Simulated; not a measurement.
# Al48N47: the cost of one run

All numbers are computed with an electronic-structure code (PAW, plane waves).

### Step 1. The system as built

95 atoms (48 Al, 47 N); a = 9.341 Å, b = 10.787 Å, c = 9.967 Å, α = 90.00°, β = 90.00°, γ = 90.00°. All atoms were shaken off their sites by about 0.02 Å along each axis. Defect site 1: (0.500, 0.583, 0.440). Starting moments add up to 1 μB.

Steps to follow: (2) PBEsol relaxation at the single k point (¼, ¼, ¼), on 1 × NVIDIA H100 80GB HBM3 with 4 threads of AMD EPYC 7R13; (3) HSE06 single point at the single k point (¼, ¼, ¼), on 1 × NVIDIA H100 80GB HBM3 with 4 threads of AMD EPYC 7R13; (4) PBEsol band at the single k point (¼, ¼, ¼), on 1 × NVIDIA H100 80GB HBM3 with 4 threads of AMD EPYC 7R13; (5) HSE06 single point at the single k point (¼, ¼, ¼), on 1 × NVIDIA H100 80GB HBM3 with 4 threads of AMD EPYC 7R13.

### Step 2. Relaxation of the positions (PBEsol)

File in.yaml:

```yaml
crystal:
  lattice:
    - [9.341448, 0.000000, 0.000000]
    - [0.000000, 10.786575, 0.000000]
    - [0.000000, 0.000000, 9.967057]
  atoms:
    - { symbol: Al, position: [0.163269, 0.083649, 0.244616] }
    - { symbol: Al, position: [0.167302, 0.080799, 0.747542] }
    - { symbol: Al, position: [0.999032, 0.334846, 0.246857] }
    - { symbol: Al, position: [0.001361, 0.333531, 0.747556] }
    - { symbol: Al, position: [0.497632, 0.083225, 0.248581] }
    - { symbol: Al, position: [0.497378, 0.081151, 0.749598] }
    - { symbol: Al, position: [0.336102, 0.332642, 0.250160] }
    - { symbol: Al, position: [0.330106, 0.331550, 0.745989] }
    - { symbol: Al, position: [0.168513, 0.584269, 0.252359] }
    - { symbol: Al, position: [0.166820, 0.583141, 0.747511] }
    - { symbol: Al, position: [0.000362, 0.831898, 0.249192] }
    - { symbol: Al, position: [0.997003, 0.835454, 0.747074] }
    - { symbol: Al, position: [0.828092, 0.084259, 0.248251] }
    - { symbol: Al, position: [0.829344, 0.080733, 0.749495] }
    - { symbol: Al, position: [0.669566, 0.332134, 0.245685] }
    - { symbol: Al, position: [0.665002, 0.330468, 0.753029] }
    - { symbol: Al, position: [0.501174, 0.581737, 0.252910], spin: 0.25 }
    - { symbol: Al, position: [0.500738, 0.586297, 0.750678] }
    - { symbol: Al, position: [0.333205, 0.831870, 0.247752] }
    - { symbol: Al, position: [0.335816, 0.833506, 0.750325] }
    - { symbol: Al, position: [0.832294, 0.577761, 0.246671] }
    - { symbol: Al, position: [0.832782, 0.582313, 0.747187] }
    - { symbol: Al, position: [0.667104, 0.834721, 0.254177] }
    - { symbol: Al, position: [0.665491, 0.832864, 0.749109] }
    - { symbol: Al, position: [0.002095, 0.166296, 0.499733] }
    - { symbol: Al, position: [0.998493, 0.168521, 0.996267] }
    - { symbol: Al, position: [0.332176, 0.167328, 0.499952] }
    - { symbol: Al, position: [0.331496, 0.167370, 0.998286] }
    - { symbol: Al, position: [0.168643, 0.414877, 0.499096] }
    - { symbol: Al, position: [0.167240, 0.416765, 0.001251] }
    - { symbol: Al, position: [0.000054, 0.663932, 0.500409] }
    - { symbol: Al, position: [0.002812, 0.667329, 0.998862] }
    - { symbol: Al, position: [0.664569, 0.164271, 0.499378] }
    - { symbol: Al, position: [0.667260, 0.166673, 0.999710] }
    - { symbol: Al, position: [0.496432, 0.416182, 0.496526], spin: 0.25 }
    - { symbol: Al, position: [0.499373, 0.415269, 0.001270] }
    - { symbol: Al, position: [0.335639, 0.662227, 0.497080], spin: 0.25 }
    - { symbol: Al, position: [0.333190, 0.665707, 0.001269] }
    - { symbol: Al, position: [0.166538, 0.916655, 0.496378] }
    - { symbol: Al, position: [0.168110, 0.919474, 0.998696] }
    - { symbol: Al, position: [0.830738, 0.415648, 0.500314] }
    - { symbol: Al, position: [0.835884, 0.414808, 0.998312] }
    - { symbol: Al, position: [0.669324, 0.667616, 0.496049], spin: 0.25 }
    - { symbol: Al, position: [0.667510, 0.667421, 0.997783] }
    - { symbol: Al, position: [0.500872, 0.916224, 0.497950] }
    - { symbol: Al, position: [0.497713, 0.913523, 0.000819] }
    - { symbol: Al, position: [0.834081, 0.919695, 0.500663] }
    - { symbol: Al, position: [0.830551, 0.917148, 0.994988] }
    - { symbol: N, position: [0.999303, 0.164809, 0.188045] }
    - { symbol: N, position: [0.002760, 0.165529, 0.686276] }
    - { symbol: N, position: [0.333368, 0.166599, 0.192454] }
    - { symbol: N, position: [0.333882, 0.166127, 0.688926] }
    - { symbol: N, position: [0.166682, 0.413906, 0.185133] }
    - { symbol: N, position: [0.167433, 0.415036, 0.687775] }
    - { symbol: N, position: [0.000336, 0.670002, 0.191883] }
    - { symbol: N, position: [0.000739, 0.666496, 0.689092] }
    - { symbol: N, position: [0.666951, 0.165791, 0.191537] }
    - { symbol: N, position: [0.667739, 0.165645, 0.687778] }
    - { symbol: N, position: [0.503435, 0.415380, 0.192889] }
    - { symbol: N, position: [0.497684, 0.416255, 0.689525] }
    - { symbol: N, position: [0.335865, 0.663317, 0.187417] }
    - { symbol: N, position: [0.334891, 0.662906, 0.689166] }
    - { symbol: N, position: [0.168161, 0.917429, 0.191406] }
    - { symbol: N, position: [0.163899, 0.920972, 0.690725] }
    - { symbol: N, position: [0.833106, 0.416059, 0.188072] }
    - { symbol: N, position: [0.833580, 0.417661, 0.692961] }
    - { symbol: N, position: [0.668728, 0.666317, 0.187989] }
    - { symbol: N, position: [0.667562, 0.669740, 0.690899] }
    - { symbol: N, position: [0.501018, 0.913988, 0.189577] }
    - { symbol: N, position: [0.497502, 0.918837, 0.691413] }
    - { symbol: N, position: [0.832485, 0.919217, 0.189782] }
    - { symbol: N, position: [0.831807, 0.917810, 0.690223] }
    - { symbol: N, position: [0.167143, 0.081691, 0.439188] }
    - { symbol: N, position: [0.164707, 0.084587, 0.939711] }
    - { symbol: N, position: [0.993459, 0.332687, 0.439082] }
    - { symbol: N, position: [0.996723, 0.332909, 0.937307] }
    - { symbol: N, position: [0.498777, 0.083943, 0.445045] }
    - { symbol: N, position: [0.499675, 0.084834, 0.943428] }
    - { symbol: N, position: [0.332249, 0.330531, 0.440057] }
    - { symbol: N, position: [0.333027, 0.331734, 0.941858] }
    - { symbol: N, position: [0.166156, 0.584776, 0.440198] }
    - { symbol: N, position: [0.168836, 0.580777, 0.942058] }
    - { symbol: N, position: [0.000980, 0.834481, 0.439193] }
    - { symbol: N, position: [0.000514, 0.832515, 0.940776] }
    - { symbol: N, position: [0.835166, 0.084411, 0.440961] }
    - { symbol: N, position: [0.830687, 0.085769, 0.935627] }
    - { symbol: N, position: [0.666812, 0.331030, 0.442638] }
    - { symbol: N, position: [0.671250, 0.335801, 0.942190] }
    - { symbol: N, position: [0.497383, 0.586819, 0.938799] }
    - { symbol: N, position: [0.326573, 0.831482, 0.441123] }
    - { symbol: N, position: [0.336287, 0.835525, 0.937346] }
    - { symbol: N, position: [0.833758, 0.582398, 0.439459] }
    - { symbol: N, position: [0.831645, 0.583355, 0.940121] }
    - { symbol: N, position: [0.666289, 0.832297, 0.443703] }
    - { symbol: N, position: [0.668971, 0.834302, 0.938329] }
  symmetry: { detect: false }
kpoints:
  mp_grid: { grid: [1, 1, 1], shift: [0.25, 0.25, 0.25] }
hamiltonian:
  xc: pbesol
magnetization:
  spin_polarized: true
scf:
  occupations: { method: fermi_dirac, width: 0.01 }
relax:
  f_tol: 0.03
  max_steps: 80
  escape_saddle: false
  adjacent_minimum: "off"
output:
  forces: true
  eigenvalues: true
  populations: true
  write_density: true
  write_potential: true
  elf: true
  volumetric_format: npy
```

Launch:

```console
$ dft run in.yaml --threads 4 --pin off --max-ram 42750MiB --runs-dir r --events-out ev --progress --plain --backend cuda --devices 0, --max-vram 37GiB
```

**Question.** How long does this run take on 1 × NVIDIA H100 80GB HBM3 with 4 threads of AMD EPYC 7R13, shared host, and how much memory does it need?

About 17 s, with a peak of 1.5 GiB on the host.
